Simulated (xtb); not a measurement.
**GFN0-xTB run of triplet C3H5AlS**

We compute a structure relaxation of triplet C3H5AlS. 

The results are computed with xtb 6.7.1.

4 further runs of the same task are left out: 4 set aside as unsound or not needed.

## 1. The structure to begin with

The species is C3H5AlS (10 atoms), meant as a triplet with charge 0. SMILES of the parent species: `C=[C]1[S][Al]1[CH3]`. Geometry: optimised at GFN2-xTB. The run starts from this shape.

Bond lengths: C1–C2 1.321 Å, C2–Al4 1.939 Å, S3–Al4 2.176 Å, Al4–C5 1.981 Å, C1–H6 1.080 Å, C1–H7 1.081 Å, C5–H8 1.095 Å, C5–H9 1.097 Å, C5–H10 1.096 Å. Some angles: C1–C2–Al4 172.3°, C2–Al4–S3 56.2°, C2–Al4–C5 152.8°, S3–Al4–C5 151.0°, C2–C1–H6 120.2°, C2–C1–H7 123.3°, Al4–C5–H8 111.1°, Al4–C5–H9 111.3°, Al4–C5–H10 111.4°, H6–C1–H7 116.5°. A long bond or contact: C2–S3 1.949 Å.

## 2. A structure relaxation at GFN0-xTB

File geo.gen:

```
10 C
 C S Al H
   1  1     -0.66679700     -1.34817700     -2.19536400
   2  1     -0.25992700     -0.89683300     -1.02245300
   3  2      0.50524900     -2.13450900      0.27490800
   4  3      0.26248200      0.00106100      0.61494100
   5  1      0.45458500      1.60572100      1.76083800
   6  4     -1.09317400     -0.67059900     -2.92005900
   7  4     -0.59790600     -2.38683400     -2.48823800
   8  4      0.18010000      2.51414600      1.21519200
   9  4     -0.18658000      1.54112100      2.64814100
  10  4      1.48506700      1.72380200      2.11499500
```

Run with:

```sh
$ xtb geo.gen --gfn0 -o sloppy --json -u 2 | tee out.txt
```

Standard output:

```text
* xtb version 6.7.1
   ID    Z sym.   atoms
    1    6 C      1, 2, 5
    2   16 S      3
    3   13 Al     4
    4    1 H      6-10

           -------------------------------------------------
          |                Calculation Setup                |
           -------------------------------------------------

          program call               : xtb geo.gen --gfn0 -o sloppy --json -u 2
          coordinate file            : geo.gen
          omp threads                :                     1

########################################################################
[WARNING] Please study the warnings concerning your input carefully
-1- prog_main_parseArguments: The use of '--gfn0' is discouraged, please use '--gfn 0' next time
########################################################################

           -------------------------------------------------
          |                 G F N 0 - x T B                 |
           -------------------------------------------------

      * Hamiltonian:
        H0-scaling (s, p, d)           2.000000    2.486800    2.270000
        zeta-weighting                 1.000000
      * Dispersion:
        s8                             2.850000
        a1                             0.800000
        a2                             4.600000
        s9                             0.000000
      * Repulsion:
        kExp                           1.500000
        rExp                           1.000000
      * Coulomb:
        alpha                          0.000000
        third order                    atomic
        anisotropic                    false
      * Polar bond correction:
        rad-shift                      0.053700
        strength                      -0.012900
        en-exp                         3.484700
        en-scale                       0.509700

          ...................................................
          :                      SETUP                      :
          :.................................................:
          :  # basis functions                  42          :
          :  # atomic orbitals                  40          :
          :  # shells                           22          :
          :  # electrons                        26          :
          :  electronic temp.          300.0000000     K    :
          :  accuracy                    1.0000000          :
          :  -> integral cutoff          0.2500000E+02      :
          :  -> integral neglect         0.1000000E-07      :
          ...................................................
  Checking positiv definite overlap ...  done.

         #    Occupation            Energy/Eh            Energy/eV
      -------------------------------------------------------------
         1        2.0000           -0.7523390             -20.4722
       ...           ...                  ...                  ...
         8        2.0000           -0.4986712             -13.5695
         9        2.0000           -0.4675593             -12.7229
        10        2.0000           -0.4564236             -12.4199
[... 8 lines of this table left out ...]
        19                         -0.1475505              -4.0151
       ...                                ...                  ...
        40                          1.8635383              50.7095
      -------------------------------------------------------------
                  HL-Gap            0.0212045 Eh            0.5770 eV
             Fermi-level            0.0000000 Eh            0.0000 eV

 EHT (total)                   0 d,  0 h,  0 min,  0.002 sec
 EHT setup                      ...        0 min,  0.000 sec (  2.653%)
 Coordination number            ...        0 min,  0.000 sec (  1.565%)
 EEQ model density              ...        0 min,  0.000 sec (  1.285%)
 D4 Dispersion                  ...        0 min,  0.000 sec (  4.872%)
 Integral evaluation            ...        0 min,  0.001 sec ( 28.803%)
 Cholesky factorization         ...        0 min,  0.000 sec (  1.461%)
 Zeroth order Hamiltonian       ...        0 min,  0.000 sec ( 12.049%)
 Gradient calculation           ...        0 min,  0.001 sec ( 42.366%)

         :::::::::::::::::::::::::::::::::::::::::::::::::::::
         ::                     SUMMARY                     ::
         :::::::::::::::::::::::::::::::::::::::::::::::::::::
         :: total energy             -13.487343209011 Eh    ::
         :: gradient norm              0.071589222703 Eh/a0 ::
         :: HOMO-LUMO gap              0.577003685676 eV    ::
         ::.................................................::
         :: H0 energy                -13.611126172281 Eh    ::
         :: repulsion energy           0.174670718950 Eh    ::
         :: electrostat energy        -0.048443268633 Eh    ::
         :: -> Gsolv                   0.000000000000 Eh    ::
         ::    -> Gsasa                0.000000000000 Eh    ::
         ::    -> Gshift               0.000000000000 Eh    ::
         :: dispersion energy         -0.002444487048 Eh    ::
         :: short-range corr.          0.000000000000 Eh    ::
         :: add. restraining           0.000000000000 Eh    ::
         :: total charge               0.000000000000 e     ::
         :::::::::::::::::::::::::::::::::::::::::::::::::::::

[... 26 lines left out ...]
          :   energy convergence         0.1000000E-03 Eh   :
          :   grad. convergence          0.6000000E-02 Eh/α :
[... 20 lines left out ...]
 * total energy  :   -13.4873432 Eh     change        0.0000000E+00 Eh
[... 8 lines left out ...]
 * total energy  :   -13.5023064 Eh     change       -0.1496318E-01 Eh
[... 8 lines left out ...]
 * total energy  :   -13.5227507 Eh     change       -0.2044430E-01 Eh
[... 8 lines left out ...]
 * total energy  :   -13.5262771 Eh     change       -0.3526452E-02 Eh
[... 8 lines left out ...]
 * total energy  :   -13.5280839 Eh     change       -0.1806779E-02 Eh
[... 8 lines left out ...]
 * total energy  :   -13.5294426 Eh     change       -0.1358656E-02 Eh
[... 8 lines left out ...]
 * total energy  :   -13.5301018 Eh     change       -0.6592261E-03 Eh
[... 8 lines left out ...]
 * total energy  :   -13.5308178 Eh     change       -0.7160309E-03 Eh
[... 8 lines left out ...]
 * total energy  :   -13.5313761 Eh     change       -0.5582971E-03 Eh
[... 8 lines left out ...]
 * total energy  :   -13.5320390 Eh     change       -0.6629033E-03 Eh
[... 8 lines left out ...]
 * total energy  :   -13.5327394 Eh     change       -0.7003450E-03 Eh
[... 8 lines left out ...]
 * total energy  :   -13.5331877 Eh     change       -0.4483405E-03 Eh
[... 8 lines left out ...]
 * total energy  :   -13.5337786 Eh     change       -0.5908494E-03 Eh
[... 8 lines left out ...]
 * total energy  :   -13.5341156 Eh     change       -0.3370789E-03 Eh
[... 8 lines left out ...]
 * total energy  :   -13.5344390 Eh     change       -0.3233848E-03 Eh
[... 8 lines left out ...]
 * total energy  :   -13.5350032 Eh     change       -0.5641976E-03 Eh
[... 8 lines left out ...]
 * total energy  :   -13.5355834 Eh     change       -0.5802143E-03 Eh
[... 8 lines left out ...]
 * total energy  :   -13.5359009 Eh     change       -0.3174554E-03 Eh
[... 8 lines left out ...]
 * total energy  :   -13.5362258 Eh     change       -0.3249027E-03 Eh
[... 8 lines left out ...]
 * total energy  :   -13.5366065 Eh     change       -0.3806811E-03 Eh
[... 19 lines left out ...]
 * total energy  :   -13.5370057 Eh     change       -0.3992286E-03 Eh
[... 8 lines left out ...]
 * total energy  :   -13.5373291 Eh     change       -0.3233585E-03 Eh
[... 8 lines left out ...]
 * total energy  :   -13.5377194 Eh     change       -0.3903629E-03 Eh
[... 8 lines left out ...]
 * total energy  :   -13.5380534 Eh     change       -0.3340072E-03 Eh
[... 8 lines left out ...]
 * total energy  :   -13.5384005 Eh     change       -0.3470759E-03 Eh
[... 8 lines left out ...]
 * total energy  :   -13.5388943 Eh     change       -0.4938158E-03 Eh
[... 8 lines left out ...]
 * total energy  :   -13.5389136 Eh     change       -0.1930369E-04 Eh
[... 8 lines left out ...]
 * total energy  :   -13.5393280 Eh     change       -0.4143192E-03 Eh
[... 8 lines left out ...]
 * total energy  :   -13.5394889 Eh     change       -0.1609808E-03 Eh
[... 8 lines left out ...]
 * total energy  :   -13.5395705 Eh     change       -0.8160348E-04 Eh
[... 8 lines left out ...]
 * total energy  :   -13.5396530 Eh     change       -0.8250346E-04 Eh
[... 4 lines left out ...]
   *** GEOMETRY OPTIMIZATION CONVERGED AFTER 31 ITERATIONS ***
[... 2 lines left out ...]
 total energy gain   :        -0.0523098 Eh      -32.8249 kcal/mol
[... 15 lines left out ...]
 final structure:
[... 31 lines left out ...]
          |                Final Singlepoint                |
[... 16 lines left out ...]
         #    Occupation            Energy/Eh            Energy/eV
      -------------------------------------------------------------
         1        2.0000           -0.7528739             -20.4867
       ...           ...                  ...                  ...
         8        2.0000           -0.5014165             -13.6442
         9        2.0000           -0.4706665             -12.8075
        10        2.0000           -0.4619502             -12.5703
[... 8 lines of this table left out ...]
        19                         -0.1429561              -3.8900
       ...                                ...                  ...
        40                          1.4238569              38.7451
      -------------------------------------------------------------
                  HL-Gap            0.0979662 Eh            2.6658 eV
             Fermi-level            0.0000000 Eh            0.0000 eV

 EHT (total)                   0 d,  0 h,  0 min,  0.002 sec
 EHT setup                      ...        0 min,  0.000 sec (  1.189%)
 Coordination number            ...        0 min,  0.000 sec (  0.561%)
 EEQ model density              ...        0 min,  0.000 sec (  0.867%)
 D4 Dispersion                  ...        0 min,  0.000 sec (  2.570%)
 Integral evaluation            ...        0 min,  0.001 sec ( 31.906%)
 Cholesky factorization         ...        0 min,  0.000 sec (  0.642%)
 Zeroth order Hamiltonian       ...        0 min,  0.000 sec (  9.001%)
 Gradient calculation           ...        0 min,  0.001 sec ( 49.763%)

         :::::::::::::::::::::::::::::::::::::::::::::::::::::
         ::                     SUMMARY                     ::
         :::::::::::::::::::::::::::::::::::::::::::::::::::::
         :: total energy             -13.539653043228 Eh    ::
         :: gradient norm              0.005462675161 Eh/a0 ::
         :: HOMO-LUMO gap              2.665796215624 eV    ::
         ::.................................................::
         :: H0 energy                -13.656917635978 Eh    ::
         :: repulsion energy           0.170113587958 Eh    ::
         :: electrostat energy        -0.050268645572 Eh    ::
         :: -> Gsolv                   0.000000000000 Eh    ::
         ::    -> Gsasa                0.000000000000 Eh    ::
         ::    -> Gshift               0.000000000000 Eh    ::
         :: dispersion energy         -0.002580349636 Eh    ::
         :: short-range corr.          0.000000000000 Eh    ::
         :: add. restraining           0.000000000000 Eh    ::
         :: total charge              -0.000000000000 e     ::
         :::::::::::::::::::::::::::::::::::::::::::::::::::::

           -------------------------------------------------
          |                Property Printout                |
           -------------------------------------------------

    * Orbital Energies and Occupations

         #    Occupation            Energy/Eh            Energy/eV
      -------------------------------------------------------------
         1        2.0000           -0.7528739             -20.4867
         2        2.0000           -0.6359549             -17.3052
         3        2.0000           -0.6257809             -17.0284
[... 21 lines of this table left out ...]
        25                         -0.0584349              -1.5901
       ...                                ...                  ...
        40                          1.4238569              38.7451
      -------------------------------------------------------------
                  HL-Gap            0.0979662 Eh            2.6658 eV
             Fermi-level            0.0000000 Eh            0.0000 eV

     #   Z          covCN         q      C6AA      α(0)
     1   6 C        2.851    -0.261    37.023     9.941
     2   6 C        2.069    -0.127    35.120     9.561
     3  16 S        1.823    -0.064   141.149    20.032
[... 6 lines of this table left out ...]
    10   1 H        0.928     0.150     1.391     1.844

 Mol. C6AA /au·bohr⁶  :       2592.441272
 Mol. C8AA /au·bohr⁸  :     121311.711713
 Mol. α(0) /au        :         94.011591

Wiberg/Mayer (AO) data.
largest (>0.10) Wiberg bond orders for each atom

 ---------------------------------------------------------------------------
     #   Z sym  total        # sym  WBO       # sym  WBO       # sym  WBO
 ---------------------------------------------------------------------------
     1   6 C    3.951 --     2 C    1.890     6 H    0.962     7 H    0.938
                             3 S    0.145
     2   6 C    3.532 --     1 C    1.890     3 S    1.395     4 Al   0.180
     3  16 S    2.282 --     2 C    1.395     4 Al   0.673     1 C    0.145
     4  13 Al   1.965 --     5 C    0.901     3 S    0.673     2 C    0.180
     5   6 C    3.724 --     8 H    0.961     9 H    0.914     4 Al   0.901
                            10 H    0.890
     6   1 H    0.999 --     1 C    0.962
     7   1 H    0.984 --     1 C    0.938
     8   1 H    0.979 --     5 C    0.961
     9   1 H    0.981 --     5 C    0.914
    10   1 H    0.980 --     5 C    0.890
 ---------------------------------------------------------------------------

Topologies differ in total number of bonds
Writing topology from bond orders to xtbtopo.mol

 dipole moment from electron density (au)
     X       Y       Z
   0.1008   1.4825   0.2987  total (Debye):    3.852

           -------------------------------------------------
          |                Geometry Summary                 |
           -------------------------------------------------

      molecular mass/u    :      100.1182374
   center of mass at/Å    :        0.0029353      -0.1695409      -0.1013614
  moments of inertia/u·Å² :        0.5188172E+02   0.3392958E+03   0.3876278E+03
rotational constants/cm⁻¹ :        0.3249243E+00   0.4968417E-01   0.4348922E-01

 * 6 selected distances

     #   Z          #   Z                                           value/Å
     1   6 C        2   6 C                                       1.3154119 (max)
     1   6 C        6   1 H                                       1.0853276 (min)
     1   6 C        7   1 H                                       1.0923864
     5   6 C        8   1 H                                       1.0878027
     5   6 C        9   1 H                                       1.0936272
     5   6 C       10   1 H                                       1.1018147

 * 2 distinct bonds (by element types)

   Z      Z             #   av. dist./Å        max./Å        min./Å
   1 H    6 C           5     1.0921917     1.1018147     1.0853276
   6 C    6 C           1     1.3154119     1.3154119     1.3154119

optimized geometry written to: xtbopt.gen

           -------------------------------------------------
          | TOTAL ENERGY              -13.539653043228 Eh   |
          | GRADIENT NORM               0.005462675161 Eh/α |
          | HOMO-LUMO GAP               2.665796215624 eV   |
           -------------------------------------------------

------------------------------------------------------------------------
------------------------------------------------------------------------
 total:
 * wall-time:     0 d,  0 h,  0 min,  0.070 sec
 *  cpu-time:     0 d,  0 h,  0 min,  0.070 sec
 * ratio c/w:     1.000 speedup
 SCF:
 * wall-time:     0 d,  0 h,  0 min,  0.002 sec
 *  cpu-time:     0 d,  0 h,  0 min,  0.002 sec
 * ratio c/w:     0.999 speedup
 ANC optimizer:
 * wall-time:     0 d,  0 h,  0 min,  0.061 sec
 *  cpu-time:     0 d,  0 h,  0 min,  0.061 sec
 * ratio c/w:     1.000 speedup
```

Standard error:

```text
normal termination of xtb
```

It took 0.09 s on 1 thread of Intel Xeon 6975P-C (Granite Rapids), shared host.

Step by step:

| step | energy from the first frame kept (eV) |
| --- | --- |
| 0 | 0.0000 |
| 2 | -0.9635 |
| 4 | -1.1086 |
| 6 | -1.1635 |
| 8 | -1.1982 |
| 10 | -1.2353 |
| 12 | -1.2636 |
| 14 | -1.2815 |
| 16 | -1.3127 |
| 18 | -1.3302 |
| 20 | -1.3514 |
| 22 | -1.3708 |
| 24 | -1.3893 |
| 26 | -1.4033 |
| 28 | -1.4190 |
| 30 | -1.4234 |

After the run. Bond lengths: C1–C2 1.315 Å, C2–S3 1.695 Å, S3–Al4 2.314 Å, Al4–C5 2.045 Å, C1–H6 1.085 Å, C1–H7 1.092 Å, C5–H8 1.088 Å, C5–H9 1.094 Å, C5–H10 1.102 Å. Some angles: C1–C2–S3 137.8°, C2–S3–Al4 85.9°, S3–Al4–C5 108.2°, C2–C1–H6 121.6°, C2–C1–H7 123.0°, Al4–C5–H8 129.4°, Al4–C5–H9 104.8°, Al4–C5–H10 94.3°, H6–C1–H7 115.5°, H8–C5–H9 109.7°.

## 3. What came out

At GFN0-xTB:

| quantity | value |
| --- | --- |
| total energy at the end | -13.53965 Eh |
| dipole moment | 3.85 D |
| HOMO energy (partly filled) | -9.45 eV |
| LUMO energy | -6.79 eV |
| dispersion energy | -6.77 kJ/mol |
| mean polarisability (D4 model) | 94.0 bohr³ |

What this shows: At the final geometry: Bond lengths: C1–C2 1.315 Å, C2–S3 1.695 Å, S3–Al4 2.314 Å, Al4–C5 2.045 Å, C1–H6 1.085 Å, C1–H7 1.092 Å, C5–H8 1.088 Å, C5–H9 1.094 Å, C5–H10 1.102 Å. Some angles: C1–C2–S3 137.8°, C2–S3–Al4 85.9°, S3–Al4–C5 108.2°, C2–C1–H6 121.6°, C2–C1–H7 123.0°, Al4–C5–H8 129.4°, Al4–C5–H9 104.8°, Al4–C5–H10 94.3°, H6–C1–H7 115.5°, H8–C5–H9 109.7°. The optimisation took 31 steps and changed the energy by -1.423 eV.
